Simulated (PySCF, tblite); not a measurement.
# C₂H₆BrNSi: diradical character

What do calculations give for the diradical character of C₂H₆BrNSi (`CN(C)[Si]Br`)?

Computed with tblite 0.8.0 and PySCF 2.14.0 and routines of our own; the level stands in each step. Atoms count from 0.

## 1. The starting structure

11 atoms, charge 0, high-spin multiplicity 3; geometry from: distance geometry.

## 2. Relaxing the molecule with GFN2-xTB, multiplicity 3

What the job is given:

```
{"job": {"kind": "relax", "method": "GFN2-xTB"}, "charge": 0, "multiplicity": 3}
Si     1.404200    -0.122100     1.461200
Br     3.083700     0.097400    -0.000800
N     -0.195500    -0.086400     0.720800
C     -0.511400     1.149400     0.048500
C     -0.439400    -1.141700    -0.250600
H     -1.345900     0.909600    -0.654900
H      0.379200     1.458600    -0.550400
H     -0.775500     1.974200     0.738300
H      0.233100    -2.000300    -0.131300
H     -1.493200    -1.458700    -0.077200
H     -0.339200    -0.780100    -1.303600
```

The run is started by

```bash
OMP_NUM_THREADS=1 python exch_run.py task.json out
```

One launch serves the whole session: the jobs run in the order shown.

What it wrote:

```text
step      E/eV     max force
  0    -435.08903    1.231
  1    -435.19008    0.896
  2    -435.26830    0.482
  3    -435.28654    0.452
  4    -435.31864    0.321
  5    -435.33369    0.363
  6    -435.35264    0.317
  7    -435.36589    0.334
  8    -435.38245    0.441
  9    -435.40078    0.506
 10    -435.42063    0.417
 11    -435.43799    0.273
 12    -435.44884    0.301
 13    -435.45821    0.372
 14    -435.47421    0.461
 15    -435.48997    0.386
 16    -435.50253    0.349
 17    -435.51611    0.355
 18    -435.52986    0.475
 19    -435.54267    0.408
 20    -435.55701    0.391
 21    -435.57039    0.308
 22    -435.58079    0.344
 23    -435.58783    0.278
 24    -435.59310    0.160
 25    -435.59512    0.088
 26    -435.59618    0.098
 27    -435.59695    0.092
 28    -435.59783    0.095
 29    -435.59876    0.113
 30    -435.59996    0.098
 31    -435.60139    0.106
 32    -435.60302    0.122
 33    -435.60478    0.137
 34    -435.60669    0.133
 35    -435.60858    0.106
 36    -435.60995    0.091
 37    -435.61077    0.074
 38    -435.61151    0.077
 39    -435.61263    0.115
 40    -435.61442    0.140
 41    -435.61671    0.136
 42    -435.61906    0.113
 43    -435.62111    0.102
 44    -435.62325    0.117
 45    -435.62643    0.146
 46    -435.63102    0.188
 47    -435.63665    0.223
 48    -435.63732    0.352
 49    -435.64488    0.228
 50    -435.64999    0.197
 51    -435.65499    0.146
 52    -435.66107    0.258
 53    -435.66568    0.226
 54    -435.67093    0.161
 55    -435.67596    0.125
 56    -435.67863    0.117
 57    -435.67903    0.240
 58    -435.68166    0.138
 59    -435.68337    0.103
 60    -435.68609    0.092
 61    -435.68704    0.102
 62    -435.68774    0.099
 63    -435.68875    0.081
 64    -435.68965    0.095
 65    -435.69081    0.113
 66    -435.69182    0.109
 67    -435.69273    0.101
 68    -435.69369    0.126
 69    -435.69493    0.100
 70    -435.69691    0.094
 71    -435.69852    0.083
 72    -435.69991    0.084
 73    -435.70122    0.126
 74    -435.70234    0.094
 75    -435.70375    0.086
 76    -435.70612    0.097
 77    -435.70769    0.125
 78    -435.70854    0.082
 79    -435.70894    0.070
 80    -435.70930    0.071
 81    -435.70972    0.054
 82    -435.70995    0.030
 83    -435.71003    0.029
 84    -435.71016    0.025
 85    -435.71028    0.023
 86    -435.71037    0.016
```

Hardware: 1 thread of Intel Xeon at 2.50GHz, shared host.

Step by step: (not every step is listed)

```tsv
step	energy from step 0 (eV)	largest force (eV/Å)
0	0.0000	1.2305
1	-0.1011	0.8960
2	-0.1793	0.4815
3	-0.1975	0.4516
4	-0.2296	0.3209
5	-0.2447	0.3633
6	-0.2636	0.3169
7	-0.2769	0.3344
8	-0.2934	0.4407
15	-0.4009	0.3859
22	-0.4918	0.3445
29	-0.5097	0.1134
36	-0.5209	0.0913
43	-0.5321	0.1017
50	-0.5610	0.1974
57	-0.5900	0.2401
64	-0.6006	0.0949
71	-0.6095	0.0827
78	-0.6195	0.0822
81	-0.6207	0.0537
82	-0.6209	0.0297
83	-0.6210	0.0286
84	-0.6211	0.0248
85	-0.6213	0.0228
86	-0.6213	0.0164
```

Distances of close pairs at the start and the end, largest changes first:

```tsv
bond	before (Å)	after (Å)	change (Å)
Si0–Br1	2.237	2.319	+0.081
C4–H10	1.118	1.093	-0.025
C3–H6	1.117	1.093	-0.024
Si0–N2	1.763	1.741	-0.022
C3–H5	1.117	1.096	-0.021
C3–H7	1.107	1.087	-0.020
C4–H9	1.114	1.096	-0.018
N2–C4	1.455	1.439	-0.016
```

The next job starts from the end point, and lists it.

## 3. Optimising the geometry at PBE0-D3(BJ)/def2-SVP, multiplicity 3

What the job is given:

```
{"job": {"kind": "geom", "xc": "PBE0", "basis": "def2-SVP", "d3": "d3bj", "grid": 1, "mult": 3}, "charge": 0, "multiplicity": 3}
Si     1.254215    -0.179325     1.537755
Br     3.455606     0.072428     0.854849
N      0.214588    -0.012953     0.151583
C     -0.551491     1.189083    -0.043344
C     -0.407039    -1.169657    -0.436049
H     -1.544046     1.122526     0.417424
H     -0.686465     1.357002    -1.114893
H     -0.021341     2.037411     0.383026
H      0.231701    -2.039145    -0.298546
H     -1.390302    -1.375623     0.002789
H     -0.544478    -0.996506    -1.506521
```

What it wrote:

```text
step   0  E = -2997.11025799  max force = 0.021731
step   1  E = -2997.11267103  max force = 0.006331
step   2  E = -2997.11311286  max force = 0.005252
step   3  E = -2997.11334386  max force = 0.004710
step   4  E = -2997.11353348  max force = 0.001749
step   5  E = -2997.11368754  max force = 0.002523
step   6  E = -2997.11375547  max force = 0.003101
step   7  E = -2997.11380583  max force = 0.002119
step   8  E = -2997.11382305  max force = 0.000916
step   9  E = -2997.11382285  max force = 0.001085
step  10  E = -2997.11382313  max force = 0.000889
step  11  E = -2997.11382697  max force = 0.000448
optimisation converged
```

Run time: 4.7 min. Hardware: 1 thread of Intel Xeon at 2.50GHz, shared host; peak memory 0.5 GiB.

Step by step:

```tsv
step	energy from step 0 (eV)	largest force component (eV/Å)
0	0.0000	1.1175
1	-0.0657	0.3256
2	-0.0777	0.2701
3	-0.0840	0.2422
4	-0.0891	0.0899
5	-0.0933	0.1297
6	-0.0952	0.1595
7	-0.0965	0.1090
8	-0.0970	0.0471
9	-0.0970	0.0558
10	-0.0970	0.0457
11	-0.0971	0.0230
```

Close pairs (by a distance rule), those that changed most:

```tsv
bond	before (Å)	after (Å)	change (Å)
Si0–Br1	2.319	2.255	-0.064
C3–H6	1.093	1.106	+0.013
C4–H10	1.093	1.106	+0.013
C3–H7	1.087	1.098	+0.011
C4–H8	1.088	1.098	+0.011
C4–H9	1.096	1.106	+0.010
C3–H5	1.096	1.106	+0.010
N2–C4	1.439	1.446	+0.007
```

The end geometry stands in the next job.

```tsv
at the end point	value
point group (found at 0.08 Å tolerance)	Cs
dipole moment (D)	n/a
⟨S²⟩	2.004
```

## 4. Relaxing the molecule at PBE0-D3(BJ)/def2-SVP, multiplicity 1 (broken symmetry allowed)

What the job is given:

```
{"job": {"kind": "geom", "xc": "PBE0", "basis": "def2-SVP", "d3": "d3bj", "grid": 1, "mult": 1, "from_first": true, "bs": true}, "charge": 0, "multiplicity": 1}
Si     1.405589    -0.287584     1.402361
Br     3.532873    -0.264511     0.654700
N      0.141442    -0.041661     0.240549
C     -0.469112     1.248681     0.011596
C     -0.538915    -1.139916    -0.408678
H     -1.522923     1.271088     0.346403
H     -0.456355     1.492228    -1.067032
H      0.080957     2.034888     0.546021
H     -0.035874    -2.090194    -0.184366
H     -1.594363    -1.219386    -0.088089
H     -0.532371    -0.998391    -1.505393
```

What it wrote:

```text
step   0  E = -2997.15375599  max force = 0.024795
step   1  E = -2997.16047483  max force = 0.005179
step   2  E = -2997.16371591  max force = 0.006822
step   3  E = -2997.17446011  max force = 0.011083
step   4  E = -2997.18922615  max force = 0.012132
step   5  E = -2997.18708922  max force = 0.009346
step   6  E = -2997.19202540  max force = 0.004501
step   7  E = -2997.19206989  max force = 0.003308
step   8  E = -2997.19240227  max force = 0.000970
step   9  E = -2997.19239567  max force = 0.000731
step  10  E = -2997.19240826  max force = 0.000396
optimisation converged
```

It took 4.4 min on 1 thread of Intel Xeon at 2.50GHz, shared host; peak memory 0.51 GiB.

Relaxation path: (the energy doesn't fall at every step)

```tsv
step	energy from step 0 (eV)	largest force component (eV/Å)
0	0.0000	1.2750
1	-0.1828	0.2663
2	-0.2710	0.3508
3	-0.5634	0.5699
4	-0.9652	0.6239
5	-0.9070	0.4806
6	-1.0414	0.2315
7	-1.0426	0.1701
8	-1.0516	0.0499
9	-1.0514	0.0376
10	-1.0518	0.0204
```

Close pairs (by a distance rule), those that changed most:

```tsv
bond	before (Å)	after (Å)	change (Å)
Si0–Br1	2.255	2.289	+0.034
N2–C3	1.446	1.451	+0.005
Si0–N2	1.734	1.730	-0.005
C3–H7	1.098	1.102	+0.004
C4–H8	1.098	1.097	-0.002
C3–H5	1.106	1.105	-0.001
C3–H6	1.106	1.105	-0.001
C4–H10	1.106	1.105	-0.001
```

Where it ended (Å):

```
Si    1.73889    0.46940    1.01665
Br    2.69489   -1.61021    1.05593
N     0.26625    0.16000    0.16404
C    -0.60760    1.30516   -0.01089
C    -0.27395   -1.05094   -0.40935
H    -1.59061    1.13121    0.46194
H    -0.77960    1.51758   -1.08110
H    -0.16328    2.20306    0.44818
H     0.42447   -1.88623   -0.27687
H    -1.23403   -1.31564    0.06877
H    -0.46448   -0.91815   -1.48923
```

```tsv
at the end point	value
point group (found at 0.08 Å tolerance)	Cs
dipole moment (D)	n/a
⟨S²⟩	0.000
```

## 5. Diradical character: CASSCF and SC-NEVPT2/def2-SVP (2,2), geometry of multiplicity 3

The job, as its differences from that of step 4:

```diff
@@ -1,2 +1,2 @@
-{"job": {"kind": "geom", "xc": "PBE0", "basis": "def2-SVP", "d3": "d3bj", "grid": 1, "mult": 1, "from_first": true, "bs": true}, "charge": 0, "multiplicity": 1}
+{"job": {"kind": "cas", "basis": "def2-SVP", "active": "magnetic"}, "charge": 0, "high_spin_multiplicity": 3}
 Si     1.405589    -0.287584     1.402361
```

With the program's defaults for keys left out, this is: CASSCF and SC-NEVPT2/def2-SVP spin states, gas phase.

What it wrote:

```text
start orbitals: natural orbitals of the high-spin HF determinant (converged)
active space: 2 electrons in 2 orbitals, 36 closed; orbitals optimised for multiplicities 3 1
macro   0  E = -2994.5125493400  dE =  0.000e+00  |g| = 1.131e-01
macro   1  E = -2994.5150131422  dE = -2.464e-03  |g| = 3.717e-02
macro   2  E = -2994.5154952939  dE = -4.822e-04  |g| = 1.989e-02
macro   3  E = -2994.5155546872  dE = -5.939e-05  |g| = 9.141e-03
macro   4  E = -2994.5155689932  dE = -1.431e-05  |g| = 2.925e-03
macro   5  E = -2994.5155704062  dE = -1.413e-06  |g| = 1.071e-03
macro   6  E = -2994.5155705875  dE = -1.813e-07  |g| = 4.107e-04
macro   7  E = -2994.5155706152  dE = -2.775e-08  |g| = 1.648e-04
CASSCF converged, mean energy = -2994.5155706152
2S+1 = 3  root 0  E(CAS) = -2994.49386872  E(NEVPT2) = -2995.24025319  occupations 1.000 1.000
2S+1 = 1  root 0  E(CAS) = -2994.53727251  E(NEVPT2) = -2995.28876369  occupations 1.878 0.122
2S+1 = 1  root 1  E(CAS) = -2994.35994848  E(NEVPT2) = -2995.17296212  occupations 1.009 0.991
2S+1 = 1  root 2  E(CAS) = -2994.25727109  E(NEVPT2) = -2995.06644511  occupations 1.878 0.122
D(spin-spin) = -0.2330 cm-1, E/D = 0.104
D(spin-orbit) = -0.3426 cm-1, D(total) = 0.2762 cm-1, E/D = 0.185
```

It took 21 s on 1 thread of Intel Xeon at 2.50GHz, shared host; peak memory 0.51 GiB.

From this job:

```tsv
quantity	value
low less high spin (NEVPT2)	-30.4 kcal/mol
diradical index y0	0.12
zero-field D	0.276 cm⁻¹
```

Mulliken spin populations of the high-spin state:

```tsv
atom	value (e)
Si0	1.81
Br1	0.12
N2	0.05
C3	0.00
C4	0.00
H5	0.00
H6	0.00
H7	0.00
H8	0.00
H9	0.00
H10	0.00
```

## 6. Diradical character: HF/def2-SVP, geometry of multiplicity 3

The job, as its differences from that of step 5:

```diff
@@ -1,2 +1,2 @@
-{"job": {"kind": "cas", "basis": "def2-SVP", "active": "magnetic"}, "charge": 0, "high_spin_multiplicity": 3}
+{"job": {"kind": "bs", "xc": "HF", "basis": "def2-SVP", "rks": true, "grid": 1}, "charge": 0, "high_spin_multiplicity": 3}
 Si     1.405589    -0.287584     1.402361
```

With the program's defaults for keys left out, this is: HF/def2-SVP high-spin, broken-symmetry and restricted single points, gas phase.

What it wrote:

```text
high-spin state, multiplicity 3
final grid: 90640 points
cycle   1  E = -2994.3956558681  dE = -4.658e-01  |g| = 3.079e-01  |ddm| = 2.443e+00
cycle   2  E = -2994.4705152168  dE = -7.486e-02  |g| = 1.701e-01  |ddm| = 6.251e-01
cycle   3  E = -2994.4879978592  dE = -1.748e-02  |g| = 5.634e-02  |ddm| = 2.163e-01
cycle   4  E = -2994.4939573943  dE = -5.960e-03  |g| = 3.061e-02  |ddm| = 1.632e-01
cycle   5  E = -2994.4959140350  dE = -1.957e-03  |g| = 1.965e-02  |ddm| = 7.641e-02
cycle   6  E = -2994.4977199004  dE = -1.806e-03  |g| = 1.498e-02  |ddm| = 9.156e-02
cycle   7  E = -2994.4987483755  dE = -1.028e-03  |g| = 9.822e-03  |ddm| = 7.206e-02
cycle   8  E = -2994.4993365012  dE = -5.881e-04  |g| = 3.900e-03  |ddm| = 7.641e-02
cycle   9  E = -2994.4993967182  dE = -6.022e-05  |g| = 1.467e-03  |ddm| = 2.404e-02
cycle  10  E = -2994.4994023277  dE = -5.610e-06  |g| = 5.730e-04  |ddm| = 7.153e-03
cycle  11  E = -2994.4994029789  dE = -6.511e-07  |g| = 2.511e-04  |ddm| = 1.773e-03
cycle  12  E = -2994.4994031196  dE = -1.407e-07  |g| = 8.600e-05  |ddm| = 9.955e-04
cycle  13  E = -2994.4994031365  dE = -1.689e-08  |g| = 4.185e-05  |ddm| = 2.745e-04
cycle  14  E = -2994.4994031407  dE = -4.207e-09  |g| = 1.902e-05  |ddm| = 1.743e-04
converged SCF energy = -2994.4994031407

broken-symmetry state, M_S = 0, start: spins of the second site flipped
final grid: 44056 points
cycle   1  E = -2994.5095030310  dE = -3.058e-02  |g| = 5.451e-02  |ddm| = 3.483e-01
cycle   2  E = -2994.5192516776  dE = -9.749e-03  |g| = 3.276e-02  |ddm| = 1.868e-01
cycle   3  E = -2994.5251927821  dE = -5.941e-03  |g| = 1.735e-02  |ddm| = 2.061e-01
cycle   4  E = -2994.5265051750  dE = -1.312e-03  |g| = 1.065e-02  |ddm| = 8.943e-02
cycle   5  E = -2994.5271893075  dE = -6.841e-04  |g| = 4.123e-03  |ddm| = 9.181e-02
cycle   6  E = -2994.5272788269  dE = -8.952e-05  |g| = 2.011e-03  |ddm| = 3.241e-02
cycle   7  E = -2994.5272956335  dE = -1.681e-05  |g| = 7.283e-04  |ddm| = 1.443e-02
cycle   8  E = -2994.5272977703  dE = -2.137e-06  |g| = 2.288e-04  |ddm| = 5.778e-03
cycle   9  E = -2994.5272979126  dE = -1.423e-07  |g| = 6.496e-05  |ddm| = 1.423e-03
cycle  10  E = -2994.5272979219  dE = -9.239e-09  |g| = 2.521e-05  |ddm| = 2.536e-04
converged SCF energy = -2994.5272979219

<S^2> high spin = 2.0091, broken symmetry = 0.4350
E(HS) - E(BS) = 6122.20 cm-1
J_noodleman = -6122.20 cm-1
J_unprojected = -3061.10 cm-1
J_yamaguchi = -3889.31 cm-1

restricted closed-shell singlet
final grid: 44056 points
cycle   1  E = -2994.5215760932  dE = -7.323e-03  |g| = 3.978e-02  |ddm| = 3.020e-01
cycle   2  E = -2994.5223281957  dE = -7.521e-04  |g| = 1.884e-02  |ddm| = 7.374e-02
cycle   3  E = -2994.5224772479  dE = -1.491e-04  |g| = 7.922e-03  |ddm| = 2.526e-02
cycle   4  E = -2994.5225344985  dE = -5.725e-05  |g| = 2.178e-03  |ddm| = 2.165e-02
cycle   5  E = -2994.5225388659  dE = -4.367e-06  |g| = 7.887e-04  |ddm| = 5.939e-03
cycle   6  E = -2994.5225395081  dE = -6.422e-07  |g| = 2.359e-04  |ddm| = 2.756e-03
cycle   7  E = -2994.5225395556  dE = -4.751e-08  |g| = 6.910e-05  |ddm| = 7.881e-04
cycle   8  E = -2994.5225395609  dE = -5.363e-09  |g| = 1.770e-05  |ddm| = 3.173e-04
converged SCF energy = -2994.5225395609
```

Run time: 8.3 s. Hardware: 1 thread of Intel Xeon at 2.50GHz, shared host; peak memory 0.36 GiB.

J and the spin gap of this run are not to be taken as properties: the broken-symmetry state has ⟨S²⟩ 0.44 where antiparallel sites give about 1.0, so the electrons meant to stay apart are largely paired.

Key values:

```tsv
quantity	value
closed shell less high spin	-14.5 kcal/mol
```

## 7. Diradical character: M06/def2-SVP, geometry of multiplicity 3

The job, as its differences from that of step 6:

```diff
@@ -1,2 +1,2 @@
-{"job": {"kind": "bs", "xc": "HF", "basis": "def2-SVP", "rks": true, "grid": 1}, "charge": 0, "high_spin_multiplicity": 3}
+{"job": {"kind": "bs", "xc": "M06", "basis": "def2-SVP", "rks": true, "grid": 2}, "charge": 0, "high_spin_multiplicity": 3}
 Si     1.405589    -0.287584     1.402361
```

With the program's defaults for keys left out, this is: M06/def2-SVP high-spin, broken-symmetry and restricted single points, gas phase.

What it wrote:

```text
high-spin state, multiplicity 3
final grid: 90640 points
cycle   1  E = -2997.4506170067  dE = -2.735e-02  |g| = 1.308e-01  |ddm| = 6.055e-01
cycle   2  E = -2997.4455432310  dE =  5.074e-03  |g| = 1.793e-01  |ddm| = 4.122e-01
cycle   3  E = -2997.4626826336  dE = -1.714e-02  |g| = 3.456e-02  |ddm| = 2.282e-01
cycle   4  E = -2997.4631571939  dE = -4.746e-04  |g| = 1.637e-02  |ddm| = 5.338e-02
cycle   5  E = -2997.4633099673  dE = -1.528e-04  |g| = 3.549e-03  |ddm| = 2.552e-02
cycle   6  E = -2997.4633228509  dE = -1.288e-05  |g| = 1.833e-03  |ddm| = 9.011e-03
cycle   7  E = -2997.4633252826  dE = -2.432e-06  |g| = 1.020e-03  |ddm| = 3.295e-03
cycle   8  E = -2997.4633264864  dE = -1.204e-06  |g| = 3.272e-04  |ddm| = 3.179e-03
cycle   9  E = -2997.4633266304  dE = -1.441e-07  |g| = 1.494e-04  |ddm| = 1.114e-03
cycle  10  E = -2997.4633266614  dE = -3.095e-08  |g| = 3.538e-05  |ddm| = 5.735e-04
cycle  11  E = -2997.4633266636  dE = -2.202e-09  |g| = 1.539e-05  |ddm| = 1.509e-04
converged SCF energy = -2997.4633266636

broken-symmetry state, M_S = 0, start: spins of the second site flipped
final grid: 90640 points
cycle   1  E = -2997.4986325378  dE = -4.581e-02  |g| = 7.632e-02  |ddm| = 7.677e-01
cycle   2  E = -2997.5057072917  dE = -7.075e-03  |g| = 8.555e-02  |ddm| = 3.296e-01
cycle   3  E = -2997.5105917453  dE = -4.884e-03  |g| = 2.723e-02  |ddm| = 1.304e-01
cycle   4  E = -2997.5130763038  dE = -2.485e-03  |g| = 1.677e-02  |ddm| = 1.450e-01
cycle   5  E = -2997.5147203553  dE = -1.644e-03  |g| = 1.106e-02  |ddm| = 1.391e-01
cycle   6  E = -2997.5157824189  dE = -1.062e-03  |g| = 6.012e-03  |ddm| = 1.555e-01
cycle   7  E = -2997.5159764210  dE = -1.940e-04  |g| = 2.674e-03  |ddm| = 5.309e-02
cycle   8  E = -2997.5160660153  dE = -8.959e-05  |g| = 1.064e-03  |ddm| = 5.548e-02
cycle   9  E = -2997.5160730285  dE = -7.013e-06  |g| = 5.533e-04  |ddm| = 1.662e-02
cycle  10  E = -2997.5160735474  dE = -5.189e-07  |g| = 1.182e-04  |ddm| = 3.227e-03
cycle  11  E = -2997.5160735829  dE = -3.547e-08  |g| = 7.614e-05  |ddm| = 1.039e-03
cycle  12  E = -2997.5160735894  dE = -6.492e-09  |g| = 1.537e-05  |ddm| = 3.314e-04
converged SCF energy = -2997.5160735894

<S^2> high spin = 2.0043, broken symmetry = 0.0000
E(HS) - E(BS) = 11576.61 cm-1
J_noodleman = -11576.61 cm-1
J_unprojected = -5788.31 cm-1
J_yamaguchi = -5775.82 cm-1

restricted closed-shell singlet
final grid: 90640 points
cycle   1  E = -2997.5080298036  dE = -1.120e-03  |g| = 1.869e-01  |ddm| = 5.230e-01
cycle   2  E = -2997.4986331485  dE =  9.397e-03  |g| = 2.797e-01  |ddm| = 4.368e-01
cycle   3  E = -2997.5159424679  dE = -1.731e-02  |g| = 2.125e-02  |ddm| = 2.636e-01
cycle   4  E = -2997.5160648518  dE = -1.224e-04  |g| = 5.273e-03  |ddm| = 3.336e-02
cycle   5  E = -2997.5160731719  dE = -8.320e-06  |g| = 1.068e-03  |ddm| = 9.846e-03
cycle   6  E = -2997.5160735667  dE = -3.948e-07  |g| = 2.495e-04  |ddm| = 1.851e-03
cycle   7  E = -2997.5160735879  dE = -2.120e-08  |g| = 7.910e-05  |ddm| = 4.987e-04
cycle   8  E = -2997.5160735900  dE = -2.054e-09  |g| = 1.750e-05  |ddm| = 1.353e-04
converged SCF energy = -2997.5160735900
```

Run time: 94 s. Hardware: 1 thread of Intel Xeon at 2.50GHz, shared host; peak memory 0.57 GiB.

The broken-symmetry state collapsed to a closed shell, so its J has no meaning.

In short:

```tsv
quantity	value
closed shell less high spin	-33.1 kcal/mol
```

(Continued in part 2 of 3.)
